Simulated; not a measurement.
**Mg started on a Nb site and Mg started on a Nb site in perovskite KNbO3, 40 atoms, charge 0**

How does the host give way around this defect, and what happens to the levels at the gap? The levels of theory are PBEsol and r²SCAN.

All numbers are computed with an electronic-structure code (PAW, plane waves).

## 1. Starting point

40 atoms (8 K, 2 Mg, 6 Nb, 24 O); a = 7.973 Å, b = 7.973 Å, c = 7.973 Å, α = 90.00°, β = 90.00°, γ = 90.00°. All atoms were shaken off their sites by about 0.02 Å along each axis. Defect site 1: (0.250, 0.250, 0.250). Defect site 2: (0.250, 0.250, 0.750).

Plan of the steps: (2) PBEsol relaxation at the single k point (¼, ¼, ¼), on 8 threads of AMD EPYC 9R45; (3) r²SCAN single point at the single k point (¼, ¼, ¼), on 8 threads of AMD EPYC 9R45.

## 2. Relaxation of the positions (PBEsol)

Contents of in.yaml:

```yaml
crystal:
  lattice:
    - [7.972960, 0.000000, 0.000000]
    - [0.000000, 7.972960, 0.000000]
    - [0.000000, 0.000000, 7.972960]
  atoms:
    - { symbol: K, position: [0.996463, 0.995180, 0.997303] }
    - { symbol: K, position: [0.000675, 0.999193, 0.499624] }
    - { symbol: K, position: [0.000148, 0.504153, 0.998160] }
    - { symbol: K, position: [0.001152, 0.502695, 0.505747] }
    - { symbol: K, position: [0.501663, 0.002619, 0.000418] }
    - { symbol: K, position: [0.496678, 0.999715, 0.505588] }
    - { symbol: K, position: [0.498172, 0.498801, 0.002453] }
    - { symbol: K, position: [0.497804, 0.498754, 0.502600] }
    - { symbol: Mg, position: [0.248910, 0.251709, 0.247616] }
    - { symbol: Mg, position: [0.249888, 0.254500, 0.753365] }
    - { symbol: Nb, position: [0.253796, 0.750808, 0.252243] }
    - { symbol: Nb, position: [0.248980, 0.750404, 0.748433] }
    - { symbol: Nb, position: [0.741335, 0.251998, 0.251496] }
    - { symbol: Nb, position: [0.751301, 0.250041, 0.749477] }
    - { symbol: Nb, position: [0.752632, 0.748650, 0.249573] }
    - { symbol: Nb, position: [0.755344, 0.752128, 0.750962] }
    - { symbol: O, position: [0.251706, 0.244488, 0.998446] }
    - { symbol: O, position: [0.249598, 0.250922, 0.501368] }
    - { symbol: O, position: [0.246603, 0.751474, 0.006037] }
    - { symbol: O, position: [0.251973, 0.748365, 0.499015] }
    - { symbol: O, position: [0.749026, 0.251586, 0.001778] }
    - { symbol: O, position: [0.747709, 0.246726, 0.498972] }
    - { symbol: O, position: [0.750919, 0.754067, 0.001464] }
    - { symbol: O, position: [0.754007, 0.746498, 0.497577] }
    - { symbol: O, position: [0.997550, 0.250075, 0.251105] }
    - { symbol: O, position: [0.999122, 0.252608, 0.752479] }
    - { symbol: O, position: [0.998665, 0.749059, 0.246345] }
    - { symbol: O, position: [0.999509, 0.749639, 0.753478] }
    - { symbol: O, position: [0.505226, 0.249787, 0.250641] }
    - { symbol: O, position: [0.501502, 0.249207, 0.746587] }
    - { symbol: O, position: [0.502568, 0.746430, 0.252082] }
    - { symbol: O, position: [0.499749, 0.751416, 0.748855] }
    - { symbol: O, position: [0.252420, 0.998105, 0.250401] }
    - { symbol: O, position: [0.246887, 0.995558, 0.747357] }
    - { symbol: O, position: [0.251261, 0.499683, 0.253295] }
    - { symbol: O, position: [0.249206, 0.502011, 0.750081] }
    - { symbol: O, position: [0.746435, 0.999512, 0.248287] }
    - { symbol: O, position: [0.750237, 0.998778, 0.746779] }
    - { symbol: O, position: [0.747562, 0.495703, 0.250135] }
    - { symbol: O, position: [0.746596, 0.500664, 0.753474] }
  symmetry: { detect: false }
kpoints:
  mp_grid: { grid: [1, 1, 1], shift: [0.25, 0.25, 0.25] }
hamiltonian:
  xc: pbesol
scf:
  occupations: { method: fermi_dirac, width: 0.01 }
relax:
  f_tol: 0.03
  max_steps: 80
  escape_saddle: false
  adjacent_minimum: "off"
output:
  forces: true
  eigenvalues: true
  populations: true
```

Command:

```sh
> dft run in.yaml --threads 8 --pin off --max-ram 13300MiB --runs-dir r --events-out ev --progress --plain
```

Output:

```text
Pseudopotentials: kind: paw
Functional definition: PBEsol
  exchange = pbesol_x
  correlation = pbesol_c
Crystal: 40 atoms, lattice volume = 506.826 Å³
Basis set: ecut = 420 eV, 9843 PW (Γ), exchange–correlation on 108×108×108 points (8 copies of the dense FFT grid, shifted against one another)
Bands: 197, of which v1, the nominal top of the filled ones, is band 157 counted from 1 (156 counted from 0)
Symmetry: 1 space group operations
k-points: 1
Non-local potential: K, projectors of the file, l = 0: 3, l = 1: 2, l = 2: 2
Non-local potential: Mg, projectors of the file, l = 0: 3, l = 1: 2, l = 2: 1
Non-local potential: Nb, projectors of the file, l = 0: 3, l = 1: 2, l = 2: 2, l = 3: 1
Non-local potential: O, projectors of the file, l = 0: 2, l = 1: 2, l = 2: 1
PAW form: soft (Blöchl's): semilocal exchange-correlation on the pseudo side does not see the compensation charge
PAW frozen core: K, regenerated for the run's functional, and the local potential with it (the file was generated under x = pbe(κ = 0.804, μ = 0.2195149727645171), c = pbe(β = 0.06672455060314922))
PAW frozen core: Mg, regenerated for the run's functional, and the local potential with it (the file was generated under x = pbe(κ = 0.804, μ = 0.2195149727645171), c = pbe(β = 0.06672455060314922))
PAW frozen core: Nb, regenerated for the run's functional, and the local potential with it (the file was generated under x = pbe(κ = 0.804, μ = 0.2195149727645171), c = pbe(β = 0.06672455060314922))
PAW frozen core: O, regenerated for the run's functional, and the local potential with it (the file was generated under x = pbe(κ = 0.804, μ = 0.2195149727645171), c = pbe(β = 0.06672455060314922))
PAW one-centre angular grid: K, 110 points (default); XC on 64 Gauss nodes
PAW one-centre angular grid: Mg, 110 points (default); XC on 64 Gauss nodes
PAW one-centre angular grid: Nb, 590 points (default); XC on 64 Gauss nodes
PAW one-centre angular grid: O, 110 points (default); XC on 64 Gauss nodes
Initial density: superposition of atomic densities (neutral atoms: chi_scale 0, normalization atom), corrected by the library's trained network
Initial wavefunctions: pseudopotential atomic-orbital guess
Functional: x = pbesol(κ = 0.804, μ = 0.12345679012345678), c = pbesol(β = 0.046)
SCF iter   1: F=—  HF=-56411.530232 eV  |F-HF|=—  |Δ(HF+E_count)|=         —  Δρ=2.87e-2  dr2=5.63e0  ethr=1.77e-3  ⟨swp⟩=6.0  Hψ=830  notcnv=0  defer=5
preconditioner: auto → LDOS  [insulator: Δε(μ)=0.044 eV  Ē_g=12.530 eV  σ=0.010 eV  W_gap=0.80  n_scr=146 (ndim 8)  ℏωp=25.2 eV  f_vac=0.013  D(μ)=35.67/eV (n_scr^D=388)  ε∞_Penn≈5.1  β→1.0]
SCF iter   2: F=—  HF=-56411.437296 eV  |F-HF|=—  |Δ(HF+E_count)|=   9.29e-2  Δρ=2.89e-2  dr2=5.58e0  ethr=1.77e-3  ⟨swp⟩=2.0  Hψ=302  notcnv=0  defer=31
preconditioner: auto → Resta (q_TF=auto, 2.519 Å⁻¹)  ε∞=4.9  [insulator: Δε(μ)=0.064 eV  Ē_g=12.800 eV  σ=0.010 eV  W_gap=0.92  n_scr=146 (ndim 8)  ℏωp=25.2 eV  f_vac=0.010  D(μ)=15.73/eV (n_scr^D=122)  ε∞_Penn≈4.9  β→0.5]
SCF iter   3: F=—  HF=-56411.377153 eV  |F-HF|=—  |Δ(HF+E_count)|=   6.01e-2  Δρ=4.21e-2  dr2=1.37e1  ethr=1.77e-3  ⟨swp⟩=2.0  Hψ=244  notcnv=0  defer=31  recentre
SCF iter   4: F=—  HF=-56411.034312 eV  |F-HF|=—  |Δ(HF+E_count)|=   3.43e-1  Δρ=1.02e-2  dr2=8.65e-1  ethr=1.77e-3  ⟨swp⟩=2.0  Hψ=229  notcnv=0  defer=30
SCF iter   5: F=—  HF=-56411.009905 eV  |F-HF|=—  |Δ(HF+E_count)|=   2.44e-2  Δρ=6.32e-3  dr2=3.60e-1  ethr=2.75e-4  ⟨swp⟩=2.0  Hψ=166  notcnv=0  defer=33
SCF iter   6: F=—  HF=-56411.002340 eV  |F-HF|=—  |Δ(HF+E_count)|=   7.57e-3  Δρ=1.20e-2  dr2=1.40e0  ethr=1.15e-4  ⟨swp⟩=2.0  Hψ=168  notcnv=0  defer=33  recentre
SCF iter   7: F=—  HF=-56410.993485 eV  |F-HF|=—  |Δ(HF+E_count)|=   8.85e-3  Δρ=7.37e-3  dr2=5.60e-1  ethr=1.15e-4  ⟨swp⟩=1.0  Hψ=164  notcnv=0  defer=33
SCF iter   8: F=—  HF=-56410.990129 eV  |F-HF|=—  |Δ(HF+E_count)|=   3.36e-3  Δρ=4.29e-3  dr2=2.01e-1  ethr=1.15e-4  ⟨swp⟩=1.0  Hψ=164  notcnv=0  defer=33
SCF iter   9: F=—  HF=-56410.988198 eV  |F-HF|=—  |Δ(HF+E_count)|=   1.93e-3  Δρ=1.19e-3  dr2=1.28e-2  ethr=6.39e-5  ⟨swp⟩=1.0  Hψ=164  notcnv=0  defer=33
SCF iter  10: F=—  HF=-56410.990360 eV  |F-HF|=—  |Δ(HF+E_count)|=   2.16e-3  Δρ=1.01e-3  dr2=9.67e-3  ethr=4.06e-6  ⟨swp⟩=2.0  Hψ=200  notcnv=0  defer=33
SCF iter  11: F=—  HF=-56410.990425 eV  |F-HF|=—  |Δ(HF+E_count)|=   6.52e-5  Δρ=1.42e-3  dr2=1.57e-2  ethr=3.08e-6  ⟨swp⟩=2.0  Hψ=165  notcnv=0  defer=33
SCF iter  12: F=—  HF=-56410.990084 eV  |F-HF|=—  |Δ(HF+E_count)|=   3.41e-4  Δρ=3.56e-4  dr2=7.04e-4  ethr=3.08e-6  ⟨swp⟩=1.0  Hψ=164  notcnv=0  defer=33
SCF iter  13: F=—  HF=-56410.990041 eV  |F-HF|=—  |Δ(HF+E_count)|=   4.32e-5  Δρ=2.75e-4  dr2=4.85e-4  ethr=2.24e-7  ⟨swp⟩=2.0  Hψ=190  notcnv=0  defer=33
SCF iter  14: F=—  HF=-56410.990030 eV  |F-HF|=—  |Δ(HF+E_count)|=   1.12e-5  Δρ=1.25e-4  dr2=9.24e-5  ethr=1.54e-7  ⟨swp⟩=1.0  Hψ=164  notcnv=0  defer=33
SCF iter  15: F=-56410.990011 eV  HF=-56410.990026 eV  |F-HF|=1.50e-5  |Δ(HF+E_count)|=   3.58e-6  Δρ=4.71e-5  dr2=1.63e-5  ethr=7.17e-9  ⟨swp⟩=11.0  Hψ=954  notcnv=0
SCF 1 converged in 15 iterations: F = -56410.990011 eV  dr2 = 1.63e-5
relax step   1: F+E_penalty+E_count = -56410.99001144 eV  Δ(F+E_penalty+E_count) = +0.000e0 eV  max|allowed force component| = 1.405e0 eV/Å  Δτ_max = 0.0000 Å  (15 SCF iters, dr2 threshold 2.25e-5 eV, accepted)
[... from here on, the SCF cycles and remarks between the steps are left out ...]
relax step   2: F+E_penalty+E_count = -56411.37176202 eV  Δ(F+E_penalty+E_count) = -3.818e-1 eV  max|allowed force component| = 7.053e-1 eV/Å  Δτ_max = 0.1951 Å  (18 SCF iters, dr2 threshold 1.00e-4 eV, accepted)
relax step   3: F+E_penalty+E_count = -56411.34649960 eV  Δ(F+E_penalty+E_count) = +2.526e-2 eV  max|allowed force component| = 4.033e-1 eV/Å  Δτ_max = 0.1377 Å  (18 SCF iters, dr2 threshold 3.11e-5 eV, rejected (line search))
relax step   4: F+E_penalty+E_count = -56411.50045366 eV  Δ(F+E_penalty+E_count) = -1.287e-1 eV  max|allowed force component| = 1.706e-1 eV/Å  Δτ_max = 0.0670 Å  (24 SCF iters, accepted)
relax step   5: F+E_penalty+E_count = -56411.50812492 eV  Δ(F+E_penalty+E_count) = -7.671e-3 eV  max|allowed force component| = 1.865e-1 eV/Å  Δτ_max = 0.0353 Å  (15 SCF iters, dr2 threshold 1.82e-6 eV, accepted)
relax step   6: F+E_penalty+E_count = -56411.51623315 eV  Δ(F+E_penalty+E_count) = -8.108e-3 eV  max|allowed force component| = 1.672e-1 eV/Å  Δτ_max = 0.0391 Å  (17 SCF iters, dr2 threshold 2.17e-6 eV, accepted)
relax step   7: F+E_penalty+E_count = -56411.52147113 eV  Δ(F+E_penalty+E_count) = -5.238e-3 eV  max|allowed force component| = 3.361e-1 eV/Å  Δτ_max = 0.0975 Å  (16 SCF iters, dr2 threshold 2.25e-5 eV, accepted)
relax step   8: F+E_penalty+E_count = -56411.52198415 eV  Δ(F+E_penalty+E_count) = -5.130e-4 eV  max|allowed force component| = 3.304e-1 eV/Å  Δτ_max = 0.0048 Å  (7 SCF iters, dr2 threshold 9.08e-5 eV, accepted)
relax step   9: F+E_penalty+E_count = -56411.51086337 eV  Δ(F+E_penalty+E_count) = +1.112e-2 eV  max|allowed force component| = 2.225e-1 eV/Å  Δτ_max = 0.0505 Å  (14 SCF iters, dr2 threshold 1.00e-4 eV, rejected (line search))
relax step  10: F+E_penalty+E_count = -56411.53463889 eV  Δ(F+E_penalty+E_count) = -1.265e-2 eV  max|allowed force component| = 1.423e-1 eV/Å  Δτ_max = 0.0252 Å  (22 SCF iters, accepted)
relax step  11: F+E_penalty+E_count = -56411.53710757 eV  Δ(F+E_penalty+E_count) = -2.469e-3 eV  max|allowed force component| = 7.258e-2 eV/Å  Δτ_max = 0.0177 Å  (16 SCF iters, dr2 threshold 3.76e-6 eV, accepted)
relax step  12: F+E_penalty+E_count = -56411.53711790 eV  Δ(F+E_penalty+E_count) = -1.032e-5 eV  max|allowed force component| = 6.811e-2 eV/Å  Δτ_max = 0.0069 Å  (9 SCF iters, dr2 threshold 9.77e-7 eV, accepted)
relax step  13: F+E_penalty+E_count = -56411.53717841 eV  Δ(F+E_penalty+E_count) = -6.051e-5 eV  max|allowed force component| = 6.832e-2 eV/Å  Δτ_max = 0.0009 Å  (7 SCF iters, dr2 threshold 1.21e-6 eV, accepted)
relax step  14: F+E_penalty+E_count = -56411.53688956 eV  Δ(F+E_penalty+E_count) = +2.889e-4 eV  max|allowed force component| = 1.596e-1 eV/Å  Δτ_max = 0.0111 Å  (16 SCF iters, dr2 threshold 4.11e-6 eV, rejected (line search))
relax step  15: F+E_penalty+E_count = -56411.53841121 eV  Δ(F+E_penalty+E_count) = -1.233e-3 eV  max|allowed force component| = 3.227e-2 eV/Å  Δτ_max = 0.0055 Å  (17 SCF iters, accepted)
relax step  16: F+E_penalty+E_count = -56411.53881921 eV  Δ(F+E_penalty+E_count) = -4.080e-4 eV  max|allowed force component| = 7.423e-2 eV/Å  Δτ_max = 0.0086 Å  (17 SCF iters, accepted)
relax step  17: F+E_penalty+E_count = -56411.53913486 eV  Δ(F+E_penalty+E_count) = -3.156e-4 eV  max|allowed force component| = 3.877e-2 eV/Å  Δτ_max = 0.0036 Å  (9 SCF iters, dr2 threshold 1.23e-6 eV, accepted)
relax step  18: F+E_penalty+E_count = -56411.53940810 eV  Δ(F+E_penalty+E_count) = -2.732e-4 eV  max|allowed force component| = 2.912e-2 eV/Å  Δτ_max = 0.0028 Å  (14 SCF iters, accepted)
SCF converged after 14 iterations
Free energy (F): -56411.539408 eV
Harris-Foulkes:  -56411.539408 eV  (|F-HF|=5.82e-8)
Internal energy: -56411.513579 eV  (E = F + TS)
E sigma→0 (E₀):  -56411.526494 eV
Entropy (-TS):   -0.025829 eV (-0.646 meV/atom)
Fermi energy:    7.170220 eV
--- Per-component energies (eV) ---
  E_band       = -2216.024425
  E_kinetic    = 8748.582137
  E_local      = -20335.187896  (includes V_loc(G=0)·N_el)
  E_nonlocal   = 2156.750791
  E_hartree    = 6949.631440
  E_xc         = -3927.125165
  E_vxc        = -4910.961960  (∫ρ·V_xc dr)
  E_paw        = -28401.527736  (= ΣΔE_a)
  E_vpaw       = -1774.529344  (= ΣTr[D̂ρ^β])
  E_aug_tail   = 0.057934  (compensation charges beyond the density's cutoff)
  E_ewald      = -21605.655053
  E_core_change = 2.959969  (= ΣΔE_core)
  E_smearing   = -0.025829  (= −TS)
  E_closure    = -0.000000  (closes the sum)
  Σ components = -56411.539408   (vs F -56411.539408, Δ=0.00e0)
--- Forces (eV/Å), atoms counted from 1 ---
  atom   1  K      0.00189762     0.00126055     0.00349571
  atom   2  K     -0.00703793    -0.00514087    -0.00686741
  atom   3  K      0.00099641    -0.00289082     0.00528234
  atom   4  K      0.00195524     0.00115053    -0.00181751
  atom   5  K     -0.00315406    -0.00061378     0.00064103
  atom   6  K      0.00093252     0.00395462     0.00012449
  atom   7  K      0.00039680    -0.00173162     0.00388471
  atom   8  K     -0.00193473    -0.00114838     0.00022567
  atom   9  Mg    -0.00105442    -0.00022963    -0.00030030
  atom  10  Mg     0.00794256     0.01107204     0.01730466
  atom  11  Nb     0.00380203     0.00642596     0.01038660
  atom  12  Nb     0.01453121     0.00107189     0.01485559
  atom  13  Nb     0.00179529    -0.00551490     0.01216983
  atom  14  Nb     0.00439309    -0.00334525     0.01659949
  atom  15  Nb     0.00594127     0.00480206    -0.01087384
  atom  16  Nb     0.00226462     0.00812187    -0.00529755
  atom  17  O      0.00014015    -0.00151582     0.00027039
  atom  18  O     -0.00073762    -0.00004860     0.00262774
  atom  19  O     -0.00028553     0.00053320    -0.02739379
  atom  20  O     -0.00331792     0.00179933     0.01171073
  atom  21  O      0.00338977     0.00013505    -0.01410322
  atom  22  O      0.00119981    -0.00106852    -0.00364489
  atom  23  O     -0.00187727    -0.00325660     0.01439551
  atom  24  O      0.00348586     0.00408698    -0.00277614
  atom  25  O      0.00185358    -0.00121687    -0.00401266
  atom  26  O     -0.00357473    -0.00529667    -0.00973835
  atom  27  O     -0.00996913    -0.00209280     0.00019262
  atom  28  O      0.01455489     0.00025261    -0.00010639
  atom  29  O     -0.00161359    -0.00356801     0.00056230
  atom  30  O     -0.00319093    -0.00143251    -0.00541493
  atom  31  O      0.00728895    -0.00105358    -0.00125733
  atom  32  O     -0.02912196    -0.00096328    -0.00056174
  atom  33  O     -0.00679654     0.00009264    -0.00073271
  atom  34  O      0.00108727    -0.00876668    -0.00217287
  atom  35  O      0.00061914    -0.00337789    -0.00327136
  atom  36  O     -0.00249841     0.00246647    -0.01257142
  atom  37  O      0.00069306    -0.01099354     0.00156660
  atom  38  O     -0.00280004     0.00290986    -0.00149586
  atom  39  O     -0.00028321     0.01560953    -0.00088226
  atom  40  O     -0.00194230    -0.00051718    -0.00095319
  max |Σ_I F_I| component: 5.03e-5 eV/Å
--- Band table (eV) ---
  k-point 0: bands = [... 145 lower levels ..., "6.4577", "6.4810", "6.6273", "6.6914", "6.7641", "6.8294", "6.9383", "6.9841", "6.9892", "7.0917", "7.1226", "7.1620", "7.1780", "7.3258", "7.3589", "10.0120", "10.0192", "10.6072", "10.6725", "11.1113", "11.1670", "11.4870", "11.4961", "11.5199", ... 28 higher levels ...]
--- Relaxed structure (18 steps of the walk, 15 accepted, 0 SCFs on fresh bases) ---
  F+E_penalty+E_count = -56411.53940810 eV   max|allowed force component| = 2.912e-2 eV/Å
  atoms:
    - { symbol: K, position: [1.0077707284733783, 1.0079159824150306, 1.0022356054870145] }
    - { symbol: K, position: [0.008143474844569119, 1.0081887965097818, 0.5025251711649683] }
[... 2 atoms left out ...]
    - { symbol: K, position: [0.4940990051809079, 0.007138850004658477, 0.0014404983847224149] }
[... 1 atom left out ...]
    - { symbol: K, position: [0.4934711192558436, 0.49365233850051443, 0.0008397182077884195] }
[... 1 atom left out ...]
    - { symbol: Mg, position: [0.24917383598283432, 0.2492253516151213, 0.2504886264797478] }
    - { symbol: Mg, position: [0.24907205273983427, 0.24906564838491876, 0.7503625172986539] }
[... 6 atoms left out ...]
    - { symbol: O, position: [0.25008600146390497, 0.25016518636718404, 1.00044546620351] }
[... 8 atoms left out ...]
    - { symbol: O, position: [0.9914448794223645, 0.25015290062028717, 0.7531332394642136] }
[... 6 atoms left out ...]
    - { symbol: O, position: [0.2501864792139671, 0.9915224348628522, 0.2528081374062214] }
[... 1 atom left out ...]
    - { symbol: O, position: [0.24554263084192343, 0.5065565093750323, 0.24704902995881453] }
    - { symbol: O, position: [0.24587441948218786, 0.5065418515833436, 0.7474451601538299] }
[... 4 atoms left out; the next input holds them all, rounded ...]
--- Löwdin populations: 40 sites ---
  site symbol       q [e]
     0      K      8.2024
     1      K      8.2024
     2      K      8.2022
     3      K      8.2022
     4      K      8.2022
     5      K      8.2022
     6      K      8.2012
     7      K      8.2013
     8     Mg      8.3968
     9     Mg      8.3969
    10     Nb     11.5760
    11     Nb     11.5759
    12     Nb     11.5761
    13     Nb     11.5762
    14     Nb     11.5598
    15     Nb     11.5600
    16      O      6.8441
    17      O      6.8463
    18      O      6.6316
    19      O      6.6319
    20      O      6.6317
    21      O      6.6321
    22      O      6.6470
    23      O      6.6467
    24      O      6.7344
    25      O      6.7352
    26      O      6.6399
    27      O      6.6403
    28      O      6.7350
    29      O      6.7351
    30      O      6.6420
    31      O      6.6425
    32      O      6.7344
    33      O      6.7352
    34      O      6.7350
    35      O      6.7352
    36      O      6.6396
    37      O      6.6402
    38      O      6.6416
    39      O      6.6420
  spilling = 0.005245 (of n_electrons = 314.000000)
```

Wall time 31 s (8 threads of AMD EPYC 9R45, shared host); peak memory 1 GiB.

Step by step:

```
accepted step  energy change (eV)  largest force component (eV/Å)  SCF cycles
            1               0.000                           1.405          15
            2              -0.382                           0.705          18
            3              -0.510                           0.171          24
            4              -0.518                           0.187          15
            5              -0.526                           0.167          17
            6              -0.531                           0.336          16
            7              -0.532                           0.330           7
            8              -0.545                           0.142          22
            9              -0.547                           0.073          16
           10              -0.547                           0.068           9
           11              -0.547                           0.068           7
           12              -0.548                           0.032          17
           13              -0.549                           0.074          17
           14              -0.549                           0.039           9
           15              -0.549                           0.029          14
```

Largest shifts, less the median shift:

```
atom  shift (Å)      dx      dy      dz
  K1      0.145   0.091   0.105   0.039
Nb15      0.119   0.019   0.055   0.103
  K2      0.099   0.061   0.075   0.023
  K3      0.097   0.056  -0.076   0.025
Nb16      0.095  -0.004   0.026   0.092
 O35      0.089  -0.045   0.058  -0.050
  K4      0.088   0.048  -0.065  -0.034
  K6      0.073  -0.020   0.062  -0.033
```

Neighbours of the placed atom Mg9, before and after:

```
atom  before (Å)  after (Å)  own shift (Å)
 O18       2.023      1.993          0.010
 O17       1.988      1.994          0.050
 O29       2.044      2.052          0.044
 O35       1.978      2.052          0.087
 O33       2.022      2.055          0.059
 O25       2.004      2.055          0.051
  K1       3.495      3.365          0.141
  K2       3.465      3.380          0.096
```

Levels at the Fermi energy are partly filled, so no gap is read here.

[end of part 1 of 2]
